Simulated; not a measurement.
# Ca2Hg: one candidate structure

Where does Ca2Hg go from the start given, cubic Laves (C15) type (Fd-3m, No. 227)?

Method: DFT PBE, scalar-relativistic, plane waves, PAW.

2 further runs of the same task are left out: 1 for a known fault of the program, 1 that didn't finish.

## 1. The structure to begin with

Symmetry: Fd-3m, No. 227, cubic system. Conventional cell: a = 9.123 Å, b = 9.123 Å, c = 9.123 Å, α = 90.00°, β = 90.00°, γ = 90.00°. Ca (site symmetry -3m) has 6 Ca at 3.23 Å as nearest neighbours. Hg (site symmetry -43m) has 12 Ca at 3.78 Å and 4 Hg at 3.95 Å as nearest neighbours.

Coordinates:

```xyz
6
Lattice="0.0000 4.5615 4.5615 4.5615 0.0000 4.5615 4.5615 4.5615 0.0000" Properties=species:S:1:pos:R:3 pbc="T T T"
Ca    5.7018    5.7018    5.7018
Ca    5.7018    3.4211    3.4211
Ca    3.4211    3.4211    5.7018
Ca    3.4211    5.7018    3.4211
Hg    0.0000    0.0000    0.0000
Hg    2.2807    2.2807    2.2807
```

## 2. A first look at the start

Input file input.yaml:

```yaml
crystal:
  lattice:
    - [0.0, 4.5614714429, 4.5614714429]
    - [4.5614714429, 0.0, 4.5614714429]
    - [4.5614714429, 4.5614714429, 0.0]
  atoms:
    - { symbol: Ca, position: [0.625, 0.625, 0.625] }
    - { symbol: Ca, position: [0.125, 0.625, 0.625] }
    - { symbol: Ca, position: [0.625, 0.625, 0.125] }
    - { symbol: Ca, position: [0.625, 0.125, 0.625] }
    - { symbol: Hg, position: [0.0, 0.0, 0.0] }
    - { symbol: Hg, position: [0.25, 0.25, 0.25] }
basis:
  ecutwfc: 420
kpoints:
  mp_grid: { grid: [4, 4, 4] }
hamiltonian:
  xc: pbe
scf:
  occupations: { method: gaussian, width: 0.1 }
  lower_state_search: "off"
output:
  forces: true
  stress: true
  eigenvalues: true
```

Run with:

```bash
dft run input.yaml --threads 1 --pin off --max-ram 2560MiB --backend cpu --events-out ev --progress --plain --runs-dir out
```

Log (excerpt; [...] marks lines left out):

```text
[...]
SCF converged after 7 iterations
Free energy (F): -34892.972303 eV
[...]
E sigma→0 (E₀):  -34892.953604 eV
Entropy (-TS):   -0.037398 eV (-6.233 meV/atom)
Fermi energy:    8.353921 eV
[...]
--- Forces (eV/Å), atoms counted from 1 ---
  atom   1  Ca     0.00000000     0.00000000    -0.00000000
  atom   2  Ca     0.00000000    -0.00000000     0.00000000
  atom   3  Ca     0.00000000     0.00000000    -0.00000000
  atom   4  Ca     0.00000000    -0.00000000     0.00000000
  atom   5  Hg     0.00000000     0.00000000    -0.00000000
  atom   6  Hg    -0.00000000     0.00000000     0.00000000
[...]
--- Stress (GPa, compression-positive) ---
        1.799764      -0.000000      -0.000000
       -0.000000       1.799764      -0.000000
       -0.000000       0.000000       1.799764
  P = ⅓ Tr σ = 1.7998 GPa (17.998 kbar)
--- Band table (eV; the first three rows and the last of 8) ---
[...]
```

Run time: 4.4 s. Hardware: 1 thread of Arm Neoverse V1, shared host; peak memory 0.41 GiB.

The probe gives pressure 1.8 GPa, largest force 0.00 eV/Å, gap on this mesh none (metal). The gap decides the next run's mesh: 8×8×8 points.

## 3. The relaxation

input.yaml: that of step 2 with these lines changed.

```diff
@@ -15,3 +15,3 @@
 kpoints:
-  mp_grid: { grid: [4, 4, 4] }
+  mp_grid: { grid: [8, 8, 8] }
 hamiltonian:
@@ -20,3 +20,2 @@
   occupations: { method: gaussian, width: 0.1 }
-  lower_state_search: "off"
 output:
@@ -25 +24,6 @@
   eigenvalues: true
+relax:
+  adjacent_minimum: "off"
+  f_tol: 0.01
+  max_steps: 80
+  cell: { stress_tol: 0.05 }
```

Run with:

```bash
dft run input.yaml --threads 1 --pin off --max-ram 2560MiB --backend cpu --events-out ev --progress --plain --runs-dir out
```

Log:

```text
Warning: RAYON_NUM_THREADS=1 ignored (pool sized by the plan → 1); use --threads N
Engine: dft, aarch64-unknown-linux-gnu
Pseudopotentials: kind: paw
Pseudopotential: Ca, paw, valence charge 10, recommended cutoff 420 eV (normal), Ca.paw
Pseudopotential: Hg, paw, valence charge 20, recommended cutoff 420 eV (normal), Hg.paw
Functional definition: PBE
  parameter kappa = 0.804
  parameter beta = 0.06672455060314922
  exchange = pbe_x(kappa = kappa, mu = beta*pi^2/3)
  correlation = pbe_c(beta = beta)
Crystal: 6 atoms, lattice volume = 189.821 Å³
Basis set: ecut = 420 eV, 3719 PW (Γ), exchange–correlation on 90×90×90 points (8 copies of the dense FFT grid, shifted against one another)
Bands: 48, of which v1, the nominal top of the filled ones, is band 40 counted from 1 (39 counted from 0)
Symmetry: 48 space group operations
Space group: Fd-3m (ITA 227), of the structure as read, at distance tolerance 5.7e-5 Å
k-points: 29 of 512
Non-local potential: Ca, projectors of the file, l = 0: 3, l = 1: 2, l = 2: 2
Non-local potential: Hg, projectors of the file, l = 0: 3, l = 1: 2, l = 2: 2, l = 3: 1
PAW form: soft (Blöchl's): semilocal exchange-correlation on the pseudo side does not see the compensation charge
PAW one-centre angular grid: Ca, 110 points (default); XC on 64 Gauss nodes
PAW one-centre angular grid: Hg, 590 points (default); XC on 64 Gauss nodes
Initial density: superposition of atomic densities (neutral atoms: chi_scale 0, normalization atom), corrected by the library's trained network
Initial wavefunctions: pseudopotential atomic-orbital guess
Functional: x = pbe(κ = 0.804, μ = 0.2195149727645171), c = pbe(β = 0.06672455060314922)
SCF iter   1: F=—  HF=-34892.951573 eV  |F-HF|=—  |Δ(HF+E_count)|=         —  Δρ=2.66e-3  dr2=6.49e-2  ethr=1.77e-3  ⟨swp⟩=9.9  Hψ=6008  notcnv=0
preconditioner: auto → Kerker (q_TF=auto, 2.362 Å⁻¹)  [metal: Δε(μ)=0.019 eV  Ē_g=6.125 eV  σ=0.100 eV  W_gap=0.11  n_scr=50 (ndim 8)  ℏωp=15.2 eV  f_vac=0.000  D(μ)=7.21/eV (n_scr^D=58)]
SCF iter   2: F=—  HF=-34892.947300 eV  |F-HF|=—  |Δ(HF+E_count)|=   4.27e-3  Δρ=1.61e-3  dr2=2.15e-2  ethr=8.11e-5  ⟨swp⟩=1.4  Hψ=1645  notcnv=0
SCF iter   3: F=—  HF=-34892.944178 eV  |F-HF|=—  |Δ(HF+E_count)|=   3.12e-3  Δρ=5.08e-4  dr2=1.61e-3  ethr=2.68e-5  ⟨swp⟩=2.0  Hψ=1515  notcnv=0
SCF iter   4: F=—  HF=-34892.944022 eV  |F-HF|=—  |Δ(HF+E_count)|=   1.56e-4  Δρ=1.23e-4  dr2=3.80e-5  ethr=2.01e-6  ⟨swp⟩=2.0  Hψ=1537  notcnv=0
SCF iter   5: F=—  HF=-34892.944197 eV  |F-HF|=—  |Δ(HF+E_count)|=   1.75e-4  Δρ=2.96e-5  dr2=3.29e-6  ethr=4.75e-8  ⟨swp⟩=2.0  Hψ=1829  notcnv=0  defer=1
SCF iter   6: F=—  HF=-34892.944197 eV  |F-HF|=—  |Δ(HF+E_count)|=   1.92e-7  Δρ=1.09e-5  dr2=3.57e-7  ethr=4.12e-9  ⟨swp⟩=2.0  Hψ=1518  notcnv=0  defer=1
SCF iter   7: F=-34892.944197 eV  HF=-34892.944197 eV  |F-HF|=1.45e-9  |Δ(HF+E_count)|=   7.59e-9  Δρ=2.45e-6  dr2=1.64e-8  ethr=1.25e-10  ⟨swp⟩=10.1  Hψ=6047  notcnv=0
SCF 1 converged in 7 iterations: F = -34892.944197 eV  dr2 = 1.64e-8
relax step   1: F+E_penalty+E_count = -34892.94419703 eV  Δ(F+E_penalty+E_count) = +0.000e0 eV  max|allowed force component| = 1.311e-17 eV/Å  Δτ_max = 0.0000 Å  P = +1.985 GPa  Ω = 189.821 Å³  (7 SCF iters, dr2 threshold 1.00e-7 eV, accepted)
Crystal: 6 atoms, lattice volume = 199.995 Å³
Basis set: ecut = 420 eV, 3839 PW (Γ), exchange–correlation on 90×90×90 points (8 copies of the dense FFT grid, shifted against one another)
Initial density: handed on by an earlier stage of this run
Initial wavefunctions: those handed on with the density
iter 1 solved again at ethr=3.47e-4 eV; its pass at ethr=3.10e-3 eV (dr2=2.77e-1 eV) is discarded
SCF iter   1: F=—  HF=-34893.109934 eV  |F-HF|=—  |Δ(HF+E_count)|=         —  Δρ=5.58e-3  dr2=2.83e-1  ethr=3.47e-4  ⟨swp⟩=1.1  Hψ=6311  notcnv=0
preconditioner: auto → Kerker (q_TF=auto, 2.342 Å⁻¹)  [metal: Δε(μ)=0.024 eV  Ē_g=6.249 eV  σ=0.100 eV  W_gap=0.13  n_scr=50 (ndim 8)  ℏωp=14.9 eV  f_vac=0.000  D(μ)=7.54/eV (n_scr^D=58)]
SCF iter   2: F=—  HF=-34893.063267 eV  |F-HF|=—  |Δ(HF+E_count)|=   4.67e-2  Δρ=2.93e-3  dr2=9.38e-2  ethr=3.47e-4  ⟨swp⟩=1.3  Hψ=1413  notcnv=0
SCF iter   3: F=—  HF=-34893.043194 eV  |F-HF|=—  |Δ(HF+E_count)|=   2.01e-2  Δρ=6.13e-4  dr2=1.42e-3  ethr=1.17e-4  ⟨swp⟩=2.0  Hψ=1759  notcnv=0  defer=2
SCF iter   4: F=—  HF=-34893.043074 eV  |F-HF|=—  |Δ(HF+E_count)|=   1.20e-4  Δρ=1.85e-4  dr2=1.47e-4  ethr=1.77e-6  ⟨swp⟩=2.0  Hψ=1551  notcnv=0  defer=2
SCF iter   5: F=—  HF=-34893.043205 eV  |F-HF|=—  |Δ(HF+E_count)|=   1.30e-4  Δρ=7.19e-5  dr2=1.25e-5  ethr=1.84e-7  ⟨swp⟩=2.0  Hψ=1790  notcnv=0  defer=2
SCF iter   6: F=—  HF=-34893.043205 eV  |F-HF|=—  |Δ(HF+E_count)|=   7.84e-8  Δρ=1.47e-5  dr2=6.42e-7  ethr=1.56e-8  ⟨swp⟩=2.0  Hψ=1821  notcnv=0  defer=2
SCF iter   7: F=-34893.043205 eV  HF=-34893.043205 eV  |F-HF|=7.06e-9  |Δ(HF+E_count)|=   2.94e-7  Δρ=4.98e-6  dr2=5.19e-8  ethr=7.50e-10  ⟨swp⟩=9.8  Hψ=5599  notcnv=0
SCF 2 converged in 7 iterations: F = -34893.043205 eV  dr2 = 5.19e-8
relax step   2: F+E_penalty+E_count = -34893.04320486 eV  Δ(F+E_penalty+E_count) = -9.901e-2 eV  max|allowed force component| = 4.106e-17 eV/Å  Δτ_max = 0.0000 Å  P = +1.203 GPa  Ω = 199.995 Å³  energy of the carried Pulay correction = -1.125e-3 eV  (7 SCF iters, dr2 threshold 6.00e-7 eV, accepted)
Crystal: 6 atoms, lattice volume = 217.940 Å³
Basis set: ecut = 420 eV, 4279 PW (Γ), exchange–correlation on 90×90×90 points (8 copies of the dense FFT grid, shifted against one another)
iter 1 solved again at ethr=9.04e-4 eV; its pass at ethr=3.10e-3 eV (dr2=7.23e-1 eV) is discarded
SCF iter   1: F=—  HF=-34893.289648 eV  |F-HF|=—  |Δ(HF+E_count)|=         —  Δρ=8.43e-3  dr2=7.41e-1  ethr=9.04e-4  ⟨swp⟩=1.0  Hψ=6309  notcnv=0
preconditioner: auto → Kerker (q_TF=auto, 2.309 Å⁻¹)  [metal: Δε(μ)=0.012 eV  Ē_g=6.324 eV  σ=0.100 eV  W_gap=0.07  n_scr=58 (ndim 8)  ℏωp=14.2 eV  f_vac=0.000  D(μ)=7.03/eV (n_scr^D=58)]
SCF iter   2: F=—  HF=-34893.169909 eV  |F-HF|=—  |Δ(HF+E_count)|=   1.20e-1  Δρ=4.48e-3  dr2=2.50e-1  ethr=9.04e-4  ⟨swp⟩=2.1  Hψ=1616  notcnv=0
SCF iter   3: F=—  HF=-34893.116462 eV  |F-HF|=—  |Δ(HF+E_count)|=   5.34e-2  Δρ=9.14e-4  dr2=3.43e-3  ethr=3.13e-4  ⟨swp⟩=2.0  Hψ=1873  notcnv=0  defer=30
SCF iter   4: F=—  HF=-34893.116218 eV  |F-HF|=—  |Δ(HF+E_count)|=   2.44e-4  Δρ=2.93e-4  dr2=4.03e-4  ethr=4.29e-6  ⟨swp⟩=2.0  Hψ=1557  notcnv=0  defer=30
SCF iter   5: F=—  HF=-34893.116321 eV  |F-HF|=—  |Δ(HF+E_count)|=   1.03e-4  Δρ=1.10e-4  dr2=3.55e-5  ethr=5.03e-7  ⟨swp⟩=2.7  Hψ=2306  notcnv=0  defer=30
SCF iter   6: F=—  HF=-34893.116321 eV  |F-HF|=—  |Δ(HF+E_count)|=   2.13e-7  Δρ=2.43e-5  dr2=1.87e-6  ethr=4.44e-8  ⟨swp⟩=2.0  Hψ=1843  notcnv=0  defer=30
SCF iter   7: F=-34893.116322 eV  HF=-34893.116322 eV  |F-HF|=3.56e-8  |Δ(HF+E_count)|=   8.74e-7  Δρ=7.91e-6  dr2=1.50e-7  ethr=7.50e-10  ⟨swp⟩=10.6  Hψ=6328  notcnv=0
SCF 3 converged in 7 iterations: F = -34893.116322 eV  dr2 = 1.50e-7
relax step   3: F+E_penalty+E_count = -34893.11632160 eV  Δ(F+E_penalty+E_count) = -7.312e-2 eV  max|allowed force component| = 2.043e-17 eV/Å  Δτ_max = 0.0000 Å  P = +0.186 GPa  Ω = 217.940 Å³  energy of the carried Pulay correction = -2.974e-3 eV  (7 SCF iters, dr2 threshold 6.00e-7 eV, accepted)
Crystal: 6 atoms, lattice volume = 222.303 Å³
Basis set: ecut = 420 eV, 4285 PW (Γ), exchange–correlation on 90×90×90 points (8 copies of the dense FFT grid, shifted against one another)
iter 1 solved again at ethr=4.17e-5 eV; its pass at ethr=3.10e-3 eV (dr2=3.34e-2 eV) is discarded
SCF iter   1: F=—  HF=-34893.126257 eV  |F-HF|=—  |Δ(HF+E_count)|=         —  Δρ=1.82e-3  dr2=3.51e-2  ethr=4.17e-5  ⟨swp⟩=1.0  Hψ=6131  notcnv=0
preconditioner: auto → Kerker (q_TF=auto, 2.301 Å⁻¹)  [metal: Δε(μ)=0.007 eV  Ē_g=5.930 eV  σ=0.100 eV  W_gap=0.04  n_scr=58 (ndim 8)  ℏωp=14.1 eV  f_vac=0.000  D(μ)=8.06/eV (n_scr^D=58)]
SCF iter   2: F=—  HF=-34893.120600 eV  |F-HF|=—  |Δ(HF+E_count)|=   5.66e-3  Δρ=9.67e-4  dr2=1.20e-2  ethr=4.17e-5  ⟨swp⟩=1.1  Hψ=1398  notcnv=0
SCF iter   3: F=—  HF=-34893.117973 eV  |F-HF|=—  |Δ(HF+E_count)|=   2.63e-3  Δρ=1.92e-4  dr2=1.81e-4  ethr=1.50e-5  ⟨swp⟩=2.0  Hψ=1582  notcnv=0
SCF iter   4: F=—  HF=-34893.117955 eV  |F-HF|=—  |Δ(HF+E_count)|=   1.77e-5  Δρ=6.60e-5  dr2=1.77e-5  ethr=2.26e-7  ⟨swp⟩=2.0  Hψ=1878  notcnv=0
SCF iter   5: F=—  HF=-34893.118133 eV  |F-HF|=—  |Δ(HF+E_count)|=   1.78e-4  Δρ=2.81e-5  dr2=2.38e-6  ethr=2.21e-8  ⟨swp⟩=2.0  Hψ=1905  notcnv=0
SCF iter   6: F=—  HF=-34893.118133 eV  |F-HF|=—  |Δ(HF+E_count)|=   1.96e-7  Δρ=6.31e-6  dr2=1.19e-7  ethr=2.98e-9  ⟨swp⟩=2.0  Hψ=1869  notcnv=0
SCF iter   7: F=-34893.118133 eV  HF=-34893.118133 eV  |F-HF|=9.46e-10  |Δ(HF+E_count)|=   4.81e-8  Δρ=2.02e-6  dr2=9.72e-9  ethr=1.09e-10  ⟨swp⟩=6.2  Hψ=5599  notcnv=0
SCF 4 converged in 7 iterations: F = -34893.118133 eV  dr2 = 9.72e-9
relax step   4: F+E_penalty+E_count = -34893.11813296 eV  Δ(F+E_penalty+E_count) = -1.811e-3 eV  max|allowed force component| = 3.392e-17 eV/Å  Δτ_max = 0.0000 Å  P = -0.019 GPa  Ω = 222.303 Å³  energy of the carried Pulay correction = -3.399e-3 eV  (7 SCF iters, dr2 threshold 8.69e-8 eV, accepted)
Basis set: ecut = 420 eV, 4285 PW (Γ), exchange–correlation on 96×96×96 points (8 copies of the dense FFT grid, shifted against one another)
Initial wavefunctions: pseudopotential atomic-orbital guess (no wavefunctions were taken with the density)
iter 1 solved again at ethr=2.04e-6 eV; its pass at ethr=3.10e-3 eV (dr2=1.63e-3 eV) is discarded
SCF iter   1: F=—  HF=-34893.119026 eV  |F-HF|=—  |Δ(HF+E_count)|=         —  Δρ=3.19e-4  dr2=1.36e-5  ethr=2.04e-6  ⟨swp⟩=3.1  Hψ=9246  notcnv=0
preconditioner: auto → Kerker (q_TF=auto, 2.301 Å⁻¹)  [metal: Δε(μ)=0.025 eV  Ē_g=5.817 eV  σ=0.100 eV  W_gap=0.14  n_scr=58 (ndim 8)  ℏωp=14.1 eV  f_vac=0.000  D(μ)=8.32/eV (n_scr^D=58)]
SCF iter   2: F=—  HF=-34893.120591 eV  |F-HF|=—  |Δ(HF+E_count)|=   1.56e-3  Δρ=1.62e-4  dr2=3.41e-6  ethr=1.70e-8  ⟨swp⟩=2.3  Hψ=2534  notcnv=0
SCF iter   3: F=—  HF=-34893.120934 eV  |F-HF|=—  |Δ(HF+E_count)|=   3.43e-4  Δρ=7.60e-6  dr2=2.65e-8  ethr=4.26e-9  ⟨swp⟩=3.0  Hψ=2611  notcnv=0
SCF iter   4: F=—  HF=-34893.120935 eV  |F-HF|=—  |Δ(HF+E_count)|=   6.50e-7  Δρ=9.59e-7  dr2=3.75e-9  ethr=3.32e-11  ⟨swp⟩=3.0  Hψ=2401  notcnv=0
SCF iter   5: F=—  HF=-34893.120935 eV  |F-HF|=—  |Δ(HF+E_count)|=   7.39e-9  Δρ=3.29e-7  dr2=6.72e-10  ethr=4.69e-12  ⟨swp⟩=2.0  Hψ=1476  notcnv=0
SCF iter   6: F=-34893.120935 eV  HF=-34893.120935 eV  |F-HF|=1.46e-11  |Δ(HF+E_count)|=  5.09e-11  Δρ=1.12e-7  dr2=5.45e-11  ethr=1.00e-12  ⟨swp⟩=4.8  Hψ=5303  notcnv=0
SCF 5 converged in 6 iterations: F = -34893.120935 eV  dr2 = 5.45e-11
relax step   5: F+E_penalty+E_count = -34893.12093451 eV  Δ(F+E_penalty+E_count) = -2.802e-3 eV  max|allowed force component| = 1.850e-17 eV/Å  Δτ_max = 0.0000 Å  P = -0.019 GPa  Ω = 222.303 Å³  stress off target by 1.95e-2 GPa  SCF on the basis re-selected at this cell (its energy is not comparable with the rows above)  (6 SCF iters)
basis re-selected at this cell: Δ(F+E_penalty+E_count) = -2.802e-3 eV, ΔP = -0.000 GPa vs the last step (what re-selecting the basis moved, of the pressure what is left beyond the Pulay correction that the steps carried, after the strain that the cell walked since its last selection, with what the two solves' SCF thresholds leave and, on support functions, any second-order correction that the steps lacked; it is no measure of the basis error at this ecutwfc). The dense FFT grid was sized anew with the basis: this SCF ran on 48×48×48 points, the steps before it on 45×45×45, so part of this shift can come from that change (see relax.cell in the input reference). This SCF's stress stands 1.95e-2 GPa from its target on what of the cell is left free (relax.cell.stress_tol is 5.00e-2 GPa) and its largest allowed force component is 1.85e-17 eV/Å (relax.f_tol is 1.00e-2 eV/Å): within both
SCF converged after 6 iterations
Free energy (F): -34893.120935 eV
Harris-Foulkes:  -34893.120935 eV  (|F-HF|=1.46e-11)
Internal energy: -34893.079347 eV  (E = F + TS)
E sigma→0 (E₀):  -34893.100141 eV
Entropy (-TS):   -0.041588 eV (-6.931 meV/atom)
Fermi energy:    6.733865 eV
--- Per-component energies (eV) ---
  E_band       = -1718.670456
  E_kinetic    = 2312.776043
  E_local      = -10269.013585  (includes V_loc(G=0)·N_el)
  E_nonlocal   = 400.133035
  E_hartree    = 4091.372445
  E_xc         = -984.934555
  E_vxc        = -1202.595642  (∫ρ·V_xc dr)
  E_paw        = -23322.470879  (= ΣΔE_a)
  E_vpaw       = -1142.716996  (= ΣTr[D̂ρ^β])
  E_aug_tail   = 0.001832  (compensation charges beyond the density's cutoff)
  E_ewald      = -7120.943682
  E_smearing   = -0.041588  (= −TS)
  E_closure    = 0.000000  (closes the sum)
  Σ components = -34893.120935   (vs F -34893.120935, Δ=0.00e0)
--- Forces (eV/Å), atoms counted from 1 ---
  atom   1  Ca     0.00000000    -0.00000000     0.00000000
  atom   2  Ca     0.00000000    -0.00000000     0.00000000
  atom   3  Ca     0.00000000    -0.00000000     0.00000000
  atom   4  Ca     0.00000000    -0.00000000     0.00000000
  atom   5  Hg     0.00000000     0.00000000    -0.00000000
  atom   6  Hg    -0.00000000    -0.00000000     0.00000000
  max |Σ_I F_I| component: 1.16e-17 eV/Å
--- Stress (GPa, compression-positive) ---
       -0.019476      -0.000000      -0.000000
        0.000000      -0.019476      -0.000000
       -0.000000      -0.000000      -0.019476
  P = ⅓ Tr σ = -0.0195 GPa (-0.195 kbar)
--- Band table (eV; the first three rows and the last of 29) ---
  k-point 0: bands = ["-107.8944", "-107.8944", "-56.3260", "-56.3260", "-56.3260", "-56.3258", "-56.3258", "-56.3258", "-35.3173", "-35.2633", "-35.2633", "-35.2633", "-16.5717", "-16.4139", "-16.4139", "-16.4139", "-16.3671", "-16.3671", "-16.2153", "-16.2153", "-16.2153", "-16.1107", "-16.1107", "-16.1107", "0.2254", "0.2254", "0.2450", "0.2450", "0.2450", "0.3509", "0.3509", "0.3509", "0.3512", "0.3512", "1.2424", "4.1421", "4.8019", "6.4856", "6.4856", "6.4856", "6.7913", "6.7913", "6.7913", "7.5852", "7.5852", "7.5852", "8.0443", "8.1798"]
  k-point 1: bands = ["-107.8944", "-107.8944", "-56.3260", "-56.3260", "-56.3260", "-56.3258", "-56.3258", "-56.3258", "-35.3158", "-35.2648", "-35.2633", "-35.2633", "-16.5609", "-16.4108", "-16.4093", "-16.4093", "-16.3646", "-16.3646", "-16.2207", "-16.2207", "-16.2153", "-16.1259", "-16.1127", "-16.1127", "0.2215", "0.2215", "0.2462", "0.2504", "0.2504", "0.3395", "0.3395", "0.3469", "0.3613", "0.3613", "1.3180", "3.9838", "4.7887", "6.4922", "6.4922", "6.5097", "6.7242", "6.7788", "6.7788", "7.6496", "7.6496", "7.7271", "7.9784", "8.2064"]
  k-point 2: bands = ["-107.8944", "-107.8944", "-56.3260", "-56.3260", "-56.3259", "-56.3258", "-56.3258", "-56.3258", "-35.3117", "-35.2690", "-35.2633", "-35.2633", "-16.5338", "-16.3995", "-16.3995", "-16.3984", "-16.3543", "-16.3543", "-16.2372", "-16.2372", "-16.2153", "-16.1682", "-16.1171", "-16.1171", "0.2194", "0.2194", "0.2458", "0.2549", "0.2549", "0.3308", "0.3308", "0.3397", "0.3680", "0.3680", "1.5375", "3.6102", "4.6986", "6.3149", "6.5119", "6.5119", "6.7628", "6.7628", "6.9994", "7.7785", "7.7785", "7.8615", "8.0150", "8.2953"]
  k-point 28: bands = ["-107.8944", "-107.8944", "-56.3260", "-56.3260", "-56.3259", "-56.3259", "-56.3258", "-56.3258", "-35.2904", "-35.2904", "-35.2633", "-35.2633", "-16.4086", "-16.4086", "-16.3683", "-16.3683", "-16.3051", "-16.3051", "-16.3002", "-16.3002", "-16.2432", "-16.2432", "-16.1455", "-16.1455", "0.2085", "0.2085", "0.2651", "0.2651", "0.2853", "0.2853", "0.3088", "0.3088", "0.3911", "0.3911", "2.6202", "2.6202", "4.6310", "4.6310", "6.8005", "6.8005", "6.8450", "6.8450", "7.8648", "7.8648", "8.0856", "8.0856", "8.3844", "8.3844"]
--- Relaxed structure (4 steps of the walk, 4 accepted, 1 SCFs on fresh bases) ---
  F+E_penalty+E_count = -34893.12093451 eV   max|allowed force component| = 1.850e-17 eV/Å   (the final SCF, on the basis selected at the relaxed cell)
  cell:  # Å, volume = 222.3025 Å³
    - [-8.885055806320643e-34, 4.808077730962815, 4.8080777309628155]
    - [4.808077730962815, 1.4617349343328183e-33, 4.8080777309628155]
    - [4.808077730962815, 4.808077730962815, -4.649526980017226e-34]
  atoms:
    - { symbol: Ca, position: [0.625, 0.625, 0.625] }
    - { symbol: Ca, position: [0.125, 0.625, 0.625] }
    - { symbol: Ca, position: [0.625, 0.625, 0.125] }
    - { symbol: Ca, position: [0.625, 0.125, 0.625] }
    - { symbol: Hg, position: [-4.919494771348949e-34, 2.285175209719462e-34, 5.989101540020166e-34] }
    - { symbol: Hg, position: [0.24999999999999997, 0.24999999999999997, 0.25] }
```

It took 82 s on 1 thread of Arm Neoverse V1, shared host; peak memory 0.57 GiB.

Relaxation path:

```csv
step,E - E(step 1) (eV/cell),largest force component (eV/Å),pressure (GPa),volume (Å³)
1,0.0000,0.0000,1.99,189.82
2,-0.0990,0.0000,1.20,199.99
3,-0.1721,0.0000,0.19,217.94
4,-0.1739,0.0000,-0.02,222.30
5,-0.1767,0.0000,-0.02,222.30
```

Step 1 is the start. Step 5 repeats the geometry before it on a plane-wave basis chosen anew for that cell, so its energy need not be comparable with the rows above.

Lengths and angles in the start's conventional setting:

|  | before | after | change |
| --- | --- | --- | --- |
| a (Å) | 9.123 | 9.616 | +5.4 % |
| b (Å) | 9.123 | 9.616 | +5.4 % |
| c (Å) | 9.123 | 9.616 | +5.4 % |
| volume (Å³/atom) | 31.64 | 37.05 | +17.1 % |
| shortest distance (Å) | 3.225 | 3.400 | +5.4 % |
| space group (0.01 Å) | Fd-3m | Fd-3m | same |

Forces and stress were held to the start's 48 operations: a distortion of lower symmetry was not tested.

(Continued in part 2 of 2.)
